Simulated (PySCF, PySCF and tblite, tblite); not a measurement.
# C₆H₁₂O: a scan of pseudorotation, part 2 of 4

PySCF and tblite. Atoms count from 0. The steps go on from the part before.

## (7) Shieldings, coordinate held at 216: PBE0/pcSseg-1

What the job is given:

```
{"job": {"kind": "nmr", "xc": "PBE0", "basis": "pcSseg-1", "every": 2, "pop": false}, "charge": 0, "multiplicity": 1}
C     -1.296556     0.377816     1.086214
C     -0.354323    -0.196661     0.028829
C     -0.875937    -1.538156    -0.473947
C      1.085021    -0.288255     0.581764
C      1.823913     0.886727    -0.086964
O      0.840214     1.695895    -0.695830
C     -0.180361     0.822403    -1.115584
H     -1.335386    -0.273004     1.957183
H     -2.303258     0.476467     0.685649
H     -0.949939     1.360509     1.397210
H     -0.964919    -2.240646     0.351645
H     -1.856961    -1.414800    -0.927813
H     -0.204325    -1.962130    -1.217589
H      1.550423    -1.237276     0.319715
H      1.092695    -0.192044     1.666183
H      2.374131     1.511074     0.618190
H      2.523496     0.514926    -0.850787
H      0.116108     0.306949    -2.042487
H     -1.072990     1.417664    -1.306921
```

Output:

```text
coarse grid: 15048 points
cycle   1  E = -310.5410411733  dE =  8.085e-01  |g| = 5.995e-01  |ddm| = 3.696e+00
cycle   2  E = -310.4905484263  dE =  5.049e-02  |g| = 8.094e-01  |ddm| = 1.281e+00
cycle   3  E = -310.6165085396  dE = -1.260e-01  |g| = 9.211e-02  |ddm| = 8.179e-01
cycle   4  E = -310.6179151644  dE = -1.407e-03  |g| = 3.393e-02  |ddm| = 8.801e-02
cycle   5  E = -310.6181701613  dE = -2.550e-04  |g| = 6.454e-03  |ddm| = 3.543e-02
cycle   6  E = -310.6181777807  dE = -7.619e-06  |g| = 2.558e-03  |ddm| = 7.945e-03
final grid: 142920 points
cycle   7  E = -310.6729214227  dE = -4.211e-05  |g| = 1.401e-02  |ddm| = 3.346e-02
cycle   8  E = -310.6728782461  dE =  4.318e-05  |g| = 2.042e-02  |ddm| = 2.829e-02
cycle   9  E = -310.6729633492  dE = -8.510e-05  |g| = 1.485e-03  |ddm| = 1.715e-02
cycle  10  E = -310.6729638057  dE = -4.565e-07  |g| = 2.547e-04  |ddm| = 1.556e-03
cycle  11  E = -310.6729638175  dE = -1.182e-08  |g| = 7.863e-05  |ddm| = 3.044e-04
cycle  12  E = -310.6729638187  dE = -1.215e-09  |g| = 2.615e-05  |ddm| = 8.115e-05
cycle  13  E = -310.6729638188  dE = -1.455e-10  |g| = 2.191e-06  |ddm| = 1.916e-05
converged SCF energy = -310.6729638188

GIAO shielding tensors (ppm)
atom      isotropic    diamagn.    paramagn.     s11        s22        s33       span
  0 C      155.426     246.934     -91.508    129.343    152.136    184.800     55.458
  1 C      145.120     247.583    -102.463    118.544    157.378    159.438     40.894
  2 C      159.112     246.066     -86.954    137.734    154.499    185.105     47.371
  3 C      143.677     250.246    -106.568    114.315    139.877    176.840     62.524
  4 C      114.995     244.895    -129.899     68.114    105.567    171.306    103.192
  5 O      270.276     396.723    -126.447    182.902    279.462    348.465    165.563
  6 C      102.471     247.198    -144.727     65.090    100.946    141.377     76.287
  7 H       30.811      31.045      -0.234     26.916     28.488     37.030     10.114
  8 H       30.859      31.013      -0.154     26.922     27.922     37.733     10.811
  9 H       30.135      30.952      -0.817     25.659     28.966     35.780     10.121
 10 H       30.367      30.585      -0.218     26.620     27.904     36.576      9.956
 11 H       30.718      30.566       0.151     26.523     28.200     37.430     10.906
 12 H       30.764      30.958      -0.194     26.468     28.643     37.180     10.712
 13 H       30.206      32.527      -2.321     25.918     29.096     35.605      9.687
 14 H       30.078      32.426      -2.348     26.157     28.905     35.171      9.014
 15 H       27.419      28.903      -1.484     23.024     25.748     33.485     10.461
 16 H       27.863      29.326      -1.463     22.411     26.906     34.271     11.860
 17 H       28.386      31.651      -3.265     23.117     28.928     33.113      9.996
 18 H       28.060      31.290      -3.229     24.480     27.356     32.344      7.864
```

It took 23 s on 1 thread of Arm Neoverse V1, shared host; peak memory 0.86 GiB.

In short: HOMO -7.18 eV, LUMO 1.31 eV; dipole 1.63 D.

## (8) Shieldings, coordinate held at 288: PBE0/pcSseg-1

What the job is given:

```
{"job": {"kind": "nmr", "xc": "PBE0", "basis": "pcSseg-1", "every": 2, "pop": false}, "charge": 0, "multiplicity": 1}
C     -1.160843     0.455897     1.071610
C     -0.331637    -0.223183    -0.019541
C     -0.972333    -1.551954    -0.407022
C      1.131253    -0.381555     0.423345
C      1.736526     0.978594     0.082234
O      0.999613     1.495192    -1.014026
C     -0.162270     0.712750    -1.228797
H     -1.178791    -0.156901     1.970546
H     -2.184905     0.597872     0.732637
H     -0.745954     1.428862     1.321603
H     -1.029986    -2.208186     0.458594
H     -1.980098    -1.389709    -0.783044
H     -0.393052    -2.051734    -1.180334
H      1.612078    -1.165152    -0.164040
H      1.230229    -0.623143     1.479362
H      1.655945     1.674306     0.929125
H      2.789820     0.913545    -0.207154
H     -0.032565     0.130499    -2.152341
H     -1.013786     1.386177    -1.361591
```

Output:

```text
coarse grid: 15048 points
cycle   1  E = -310.5388107232  dE =  8.054e-01  |g| = 6.061e-01  |ddm| = 3.676e+00
cycle   2  E = -310.4884196152  dE =  5.039e-02  |g| = 8.156e-01  |ddm| = 1.318e+00
cycle   3  E = -310.6155460215  dE = -1.271e-01  |g| = 8.943e-02  |ddm| = 8.314e-01
cycle   4  E = -310.6168569259  dE = -1.311e-03  |g| = 3.407e-02  |ddm| = 8.471e-02
cycle   5  E = -310.6171151995  dE = -2.583e-04  |g| = 6.406e-03  |ddm| = 3.683e-02
cycle   6  E = -310.6171227914  dE = -7.592e-06  |g| = 2.453e-03  |ddm| = 8.085e-03
final grid: 142920 points
cycle   7  E = -310.6727040328  dE = -4.702e-05  |g| = 1.356e-02  |ddm| = 3.747e-02
cycle   8  E = -310.6726651456  dE =  3.889e-05  |g| = 1.957e-02  |ddm| = 2.796e-02
cycle   9  E = -310.6727433652  dE = -7.822e-05  |g| = 1.456e-03  |ddm| = 1.690e-02
cycle  10  E = -310.6727438009  dE = -4.358e-07  |g| = 2.677e-04  |ddm| = 1.549e-03
cycle  11  E = -310.6727438143  dE = -1.340e-08  |g| = 7.741e-05  |ddm| = 3.313e-04
cycle  12  E = -310.6727438155  dE = -1.157e-09  |g| = 2.706e-05  |ddm| = 8.383e-05
cycle  13  E = -310.6727438157  dE = -1.572e-10  |g| = 2.341e-06  |ddm| = 2.073e-05
converged SCF energy = -310.6727438157

GIAO shielding tensors (ppm)
atom      isotropic    diamagn.    paramagn.     s11        s22        s33       span
  0 C      158.887     247.352     -88.465    132.631    157.741    186.289     53.658
  1 C      145.190     248.498    -103.308    120.892    156.078    158.598     37.706
  2 C      158.640     245.503     -86.863    133.557    155.471    186.892     53.335
  3 C      142.702     249.939    -107.238    116.183    141.345    170.576     54.393
  4 C      114.586     244.439    -129.853     69.373    104.310    170.075    100.702
  5 O      291.511     396.915    -105.404    176.883    293.638    404.012    227.130
  6 C      102.043     245.720    -143.677     63.944     98.988    143.196     79.252
  7 H       30.871      31.169      -0.298     26.826     28.429     37.358     10.532
  8 H       30.779      31.087      -0.308     26.961     27.972     37.404     10.443
  9 H       30.189      31.232      -1.043     25.332     28.988     36.247     10.916
 10 H       30.412      30.405       0.007     26.659     27.939     36.638      9.979
 11 H       30.594      30.343       0.251     26.472     28.133     37.176     10.704
 12 H       30.831      30.759       0.072     26.455     28.468     37.570     11.115
 13 H       29.914      32.442      -2.527     24.991     28.928     35.825     10.834
 14 H       30.284      32.175      -1.890     27.118     28.196     35.540      8.422
 15 H       27.509      29.982      -2.473     23.505     25.599     33.423      9.918
 16 H       27.476      28.453      -0.977     22.981     25.900     33.547     10.566
 17 H       27.966      31.542      -3.576     22.793     28.450     32.655      9.862
 18 H       27.923      31.038      -3.115     24.292     27.609     31.869      7.577
```

It took 23 s on 1 thread of Arm Neoverse V1, shared host; peak memory 0.86 GiB.

Key values: HOMO -6.93 eV, LUMO 1.25 eV; dipole 1.86 D.

## (9) Shieldings, coordinate held at 36: PBE0/pcSseg-1

What the job is given:

```
{"job": {"kind": "nmr", "xc": "PBE0", "basis": "pcSseg-1", "every": 2, "pop": false}, "charge": 0, "multiplicity": 1}
C     -1.450728     0.235451     1.102496
C     -0.375797    -0.139224     0.088053
C     -0.680240    -1.502598    -0.533332
C      1.044310    -0.129586     0.696269
C      1.884485     0.676241    -0.312939
O      1.092896     0.831951    -1.471452
C     -0.239677     0.917720    -1.026987
H     -1.511036    -0.518732     1.884125
H     -2.420920     0.305064     0.615062
H     -1.229828     1.195607     1.564291
H     -0.657643    -2.282455     0.225381
H     -1.665721    -1.499933    -0.994760
H      0.058739    -1.734256    -1.296996
H      1.427598    -1.142160     0.807755
H      1.052801     0.347336     1.675238
H      2.136215     1.664591     0.099889
H      2.806744     0.175258    -0.610539
H     -0.890193     0.732516    -1.881485
H     -0.445739     1.922746    -0.626068
```

Output:

```text
coarse grid: 15048 points
cycle   1  E = -310.5406792908  dE =  8.061e-01  |g| = 5.998e-01  |ddm| = 3.695e+00
cycle   2  E = -310.4900633741  dE =  5.062e-02  |g| = 8.100e-01  |ddm| = 1.280e+00
cycle   3  E = -310.6162143743  dE = -1.262e-01  |g| = 9.209e-02  |ddm| = 8.173e-01
cycle   4  E = -310.6176206615  dE = -1.406e-03  |g| = 3.393e-02  |ddm| = 8.793e-02
cycle   5  E = -310.6178757893  dE = -2.551e-04  |g| = 6.447e-03  |ddm| = 3.538e-02
cycle   6  E = -310.6178833896  dE = -7.600e-06  |g| = 2.557e-03  |ddm| = 7.938e-03
final grid: 142920 points
cycle   7  E = -310.6729731027  dE = -5.231e-05  |g| = 1.393e-02  |ddm| = 4.075e-02
cycle   8  E = -310.6729313193  dE =  4.178e-05  |g| = 2.018e-02  |ddm| = 2.838e-02
cycle   9  E = -310.6730150185  dE = -8.370e-05  |g| = 1.522e-03  |ddm| = 1.699e-02
cycle  10  E = -310.6730154917  dE = -4.732e-07  |g| = 2.766e-04  |ddm| = 1.605e-03
cycle  11  E = -310.6730155057  dE = -1.399e-08  |g| = 8.385e-05  |ddm| = 3.308e-04
cycle  12  E = -310.6730155071  dE = -1.371e-09  |g| = 2.887e-05  |ddm| = 8.935e-05
cycle  13  E = -310.6730155073  dE = -1.794e-10  |g| = 2.369e-06  |ddm| = 2.078e-05
converged SCF energy = -310.6730155073

GIAO shielding tensors (ppm)
atom      isotropic    diamagn.    paramagn.     s11        s22        s33       span
  0 C      159.116     246.061     -86.945    137.754    154.517    185.076     47.322
  1 C      145.043     247.597    -102.554    118.539    157.240    159.350     40.811
  2 C      155.421     246.928     -91.507    129.343    152.158    184.764     55.422
  3 C      143.671     250.239    -106.569    114.350    139.732    176.931     62.582
  4 C      114.988     244.904    -129.917     68.140    105.541    171.282    103.143
  5 O      270.205     396.729    -126.524    182.942    279.386    348.286    165.344
  6 C      102.482     247.216    -144.734     65.107    100.912    141.429     76.322
  7 H       30.363      30.568      -0.206     26.614     27.898     36.576      9.962
  8 H       30.713      30.556       0.157     26.519     28.192     37.429     10.909
  9 H       30.764      30.959      -0.195     26.466     28.651     37.174     10.708
 10 H       30.804      31.032      -0.228     26.905     28.481     37.026     10.120
 11 H       30.851      31.000      -0.148     26.912     27.915     37.728     10.816
 12 H       30.130      30.949      -0.819     25.651     28.970     35.769     10.118
 13 H       30.084      32.433      -2.350     26.166     28.908     35.177      9.012
 14 H       30.210      32.531      -2.321     25.922     29.095     35.614      9.692
 15 H       27.866      29.335      -1.470     22.418     26.905     34.274     11.856
 16 H       27.415      28.907      -1.492     23.024     25.736     33.485     10.461
 17 H       28.062      31.296      -3.234     24.485     27.355     32.347      7.862
 18 H       28.385      31.645      -3.259     23.120     28.923     33.112      9.992
```

Wall time 23 s (1 thread of Arm Neoverse V1, shared host); peak memory 0.86 GiB.

In short: HOMO -7.18 eV, LUMO 1.31 eV; dipole 1.63 D.

## (10) Shieldings, coordinate held at 108: PBE0/pcSseg-1

What the job is given:

```
{"job": {"kind": "nmr", "xc": "PBE0", "basis": "pcSseg-1", "every": 2, "pop": false}, "charge": 0, "multiplicity": 1}
C     -1.518210     0.135956     1.101761
C     -0.378457    -0.086606     0.112857
C     -0.537845    -1.447446    -0.567018
C      1.004518     0.039067     0.770795
C      1.892028     0.484396    -0.389776
O      1.065123     1.202490    -1.290875
C     -0.296782     1.035080    -0.937086
H     -1.515135    -0.643179     1.860837
H     -2.475492     0.109758     0.585771
H     -1.420432     1.099634     1.596996
H     -0.481087    -2.247184     0.168621
H     -1.502922    -1.508045    -1.065780
H      0.240417    -1.601499    -1.309973
H      1.347391    -0.891710     1.217485
H      0.977471     0.810738     1.541556
H      2.709129     1.138890    -0.071334
H      2.327182    -0.378691    -0.912564
H     -0.864086     0.804596    -1.843358
H     -0.673877     1.980430    -0.521217
```

Output:

```text
coarse grid: 15048 points
cycle   1  E = -310.5392335633  dE =  8.040e-01  |g| = 6.059e-01  |ddm| = 3.676e+00
cycle   2  E = -310.4889738003  dE =  5.026e-02  |g| = 8.151e-01  |ddm| = 1.318e+00
cycle   3  E = -310.6159491582  dE = -1.270e-01  |g| = 8.934e-02  |ddm| = 8.313e-01
cycle   4  E = -310.6172569644  dE = -1.308e-03  |g| = 3.406e-02  |ddm| = 8.467e-02
cycle   5  E = -310.6175150547  dE = -2.581e-04  |g| = 6.397e-03  |ddm| = 3.684e-02
cycle   6  E = -310.6175226215  dE = -7.567e-06  |g| = 2.451e-03  |ddm| = 8.071e-03
final grid: 142920 points
cycle   7  E = -310.6726965121  dE = -4.788e-05  |g| = 1.403e-02  |ddm| = 3.661e-02
cycle   8  E = -310.6726543567  dE =  4.216e-05  |g| = 2.032e-02  |ddm| = 2.886e-02
cycle   9  E = -310.6727386569  dE = -8.430e-05  |g| = 1.486e-03  |ddm| = 1.757e-02
cycle  10  E = -310.6727391114  dE = -4.545e-07  |g| = 2.680e-04  |ddm| = 1.558e-03
cycle  11  E = -310.6727391247  dE = -1.336e-08  |g| = 7.975e-05  |ddm| = 3.301e-04
cycle  12  E = -310.6727391260  dE = -1.230e-09  |g| = 2.773e-05  |ddm| = 8.501e-05
cycle  13  E = -310.6727391261  dE = -1.671e-10  |g| = 2.375e-06  |ddm| = 2.125e-05
converged SCF energy = -310.6727391261

GIAO shielding tensors (ppm)
atom      isotropic    diamagn.    paramagn.     s11        s22        s33       span
  0 C      158.563     245.516     -86.954    133.462    155.397    186.829     53.368
  1 C      145.180     248.505    -103.325    120.820    156.103    158.618     37.797
  2 C      158.867     247.332     -88.465    132.646    157.699    186.257     53.610
  3 C      142.727     249.948    -107.220    116.144    141.413    170.625     54.480
  4 C      114.576     244.419    -129.843     69.253    104.365    170.111    100.858
  5 O      291.474     396.921    -105.447    176.769    293.482    404.171    227.402
  6 C      101.966     245.703    -143.737     63.783     99.005    143.111     79.328
  7 H       30.412      30.405       0.007     26.661     27.937     36.636      9.975
  8 H       30.592      30.342       0.250     26.472     28.135     37.170     10.698
  9 H       30.829      30.761       0.067     26.459     28.468     37.560     11.102
 10 H       30.865      31.163      -0.298     26.823     28.421     37.351     10.528
 11 H       30.779      31.084      -0.305     26.959     27.974     37.404     10.446
 12 H       30.188      31.226      -1.038     25.339     28.977     36.248     10.909
 13 H       30.280      32.173      -1.894     27.114     28.194     35.531      8.417
 14 H       29.913      32.445      -2.532     24.986     28.935     35.818     10.832
 15 H       27.475      28.455      -0.980     22.976     25.905     33.545     10.569
 16 H       27.508      29.978      -2.470     23.490     25.608     33.425      9.934
 17 H       27.919      31.038      -3.120     24.283     27.616     31.857      7.574
 18 H       27.961      31.544      -3.582     22.783     28.460     32.640      9.857
```

Run time: 23 s. Hardware: 1 thread of Arm Neoverse V1, shared host; peak memory 0.82 GiB.

This run: HOMO -6.93 eV, LUMO 1.25 eV; dipole 1.86 D.

## (11) Shieldings, coordinate held at 180: PBE0/pcSseg-1

What the job is given:

```
{"job": {"kind": "nmr", "xc": "PBE0", "basis": "pcSseg-1", "every": 2, "pop": false}, "charge": 0, "multiplicity": 1}
C     -1.417573     0.242012     1.125952
C     -0.359161    -0.133593     0.090025
C     -0.688127    -1.498669    -0.512642
C      1.057410    -0.115688     0.706156
C      1.864665     0.718299    -0.291620
O      0.948801     1.653506    -0.811970
C     -0.256723     0.950273    -1.016103
H     -1.415088    -0.471371     1.947605
H     -2.408101     0.241248     0.675795
H     -1.221500     1.233529     1.526963
H     -0.756778    -2.250836     0.270505
H     -1.641271    -1.461514    -1.036393
H      0.080539    -1.805933    -1.218518
H      1.469217    -1.114343     0.832877
H      1.041885     0.381427     1.675594
H      2.688557     1.271361     0.159037
H      2.256321     0.081522    -1.100329
H     -0.247123     0.475629    -2.008768
H     -1.070210     1.676162    -0.980647
```

Output:

```text
coarse grid: 15048 points
cycle   1  E = -310.5389911906  dE =  8.070e-01  |g| = 6.016e-01  |ddm| = 3.684e+00
cycle   2  E = -310.4880622161  dE =  5.093e-02  |g| = 8.128e-01  |ddm| = 1.240e+00
cycle   3  E = -310.6150223529  dE = -1.270e-01  |g| = 9.215e-02  |ddm| = 7.804e-01
cycle   4  E = -310.6164275827  dE = -1.405e-03  |g| = 3.414e-02  |ddm| = 8.483e-02
cycle   5  E = -310.6166865193  dE = -2.589e-04  |g| = 6.388e-03  |ddm| = 3.452e-02
cycle   6  E = -310.6166939979  dE = -7.479e-06  |g| = 2.533e-03  |ddm| = 7.838e-03
final grid: 142920 points
cycle   7  E = -310.6720659132  dE = -4.820e-05  |g| = 1.402e-02  |ddm| = 3.799e-02
cycle   8  E = -310.6720224564  dE =  4.346e-05  |g| = 2.045e-02  |ddm| = 2.718e-02
cycle   9  E = -310.6721078338  dE = -8.538e-05  |g| = 1.488e-03  |ddm| = 1.653e-02
cycle  10  E = -310.6721082931  dE = -4.593e-07  |g| = 2.450e-04  |ddm| = 1.483e-03
cycle  11  E = -310.6721083042  dE = -1.104e-08  |g| = 8.182e-05  |ddm| = 3.067e-04
cycle  12  E = -310.6721083055  dE = -1.328e-09  |g| = 2.645e-05  |ddm| = 8.502e-05
cycle  13  E = -310.6721083057  dE = -1.531e-10  |g| = 2.219e-06  |ddm| = 2.081e-05
converged SCF energy = -310.6721083057

GIAO shielding tensors (ppm)
atom      isotropic    diamagn.    paramagn.     s11        s22        s33       span
  0 C      154.398     246.315     -91.917    138.106    142.568    182.520     44.414
  1 C      146.653     248.420    -101.767    117.723    160.239    161.997     44.274
  2 C      156.813     246.540     -89.728    141.376    146.840    182.222     40.846
  3 C      140.826     249.102    -108.276    114.856    137.887    169.735     54.880
  4 C      114.239     246.740    -132.501     68.638    105.801    168.276     99.638
  5 O      262.956     396.620    -133.664    176.078    258.671    354.121    178.043
  6 C      100.825     246.133    -145.308     63.645     98.493    140.336     76.691
  7 H       30.527      30.764      -0.237     26.589     28.185     36.806     10.216
  8 H       30.645      30.798      -0.152     26.783     27.959     37.194     10.411
  9 H       30.431      30.987      -0.557     26.328     28.532     36.432     10.104
 10 H       30.591      30.858      -0.267     26.738     28.069     36.964     10.226
 11 H       30.785      30.814      -0.029     26.852     28.245     37.256     10.404
 12 H       30.532      31.165      -0.633     26.224     28.895     36.479     10.255
 13 H       30.263      32.227      -1.964     26.585     28.836     35.368      8.783
 14 H       30.018      32.274      -2.256     25.258     29.237     35.559     10.301
 15 H       27.515      28.863      -1.348     23.126     25.739     33.681     10.555
 16 H       28.002      30.192      -2.190     23.090     26.861     34.056     10.966
 17 H       28.264      31.395      -3.131     23.231     29.165     32.396      9.165
 18 H       27.906      31.074      -3.169     24.137     27.943     31.637      7.499
```

It took 23 s on 1 thread of Arm Neoverse V1, shared host; peak memory 0.84 GiB.

Key values: HOMO -7.18 eV, LUMO 1.36 eV; dipole 1.65 D.

[end of part 2 of 4]
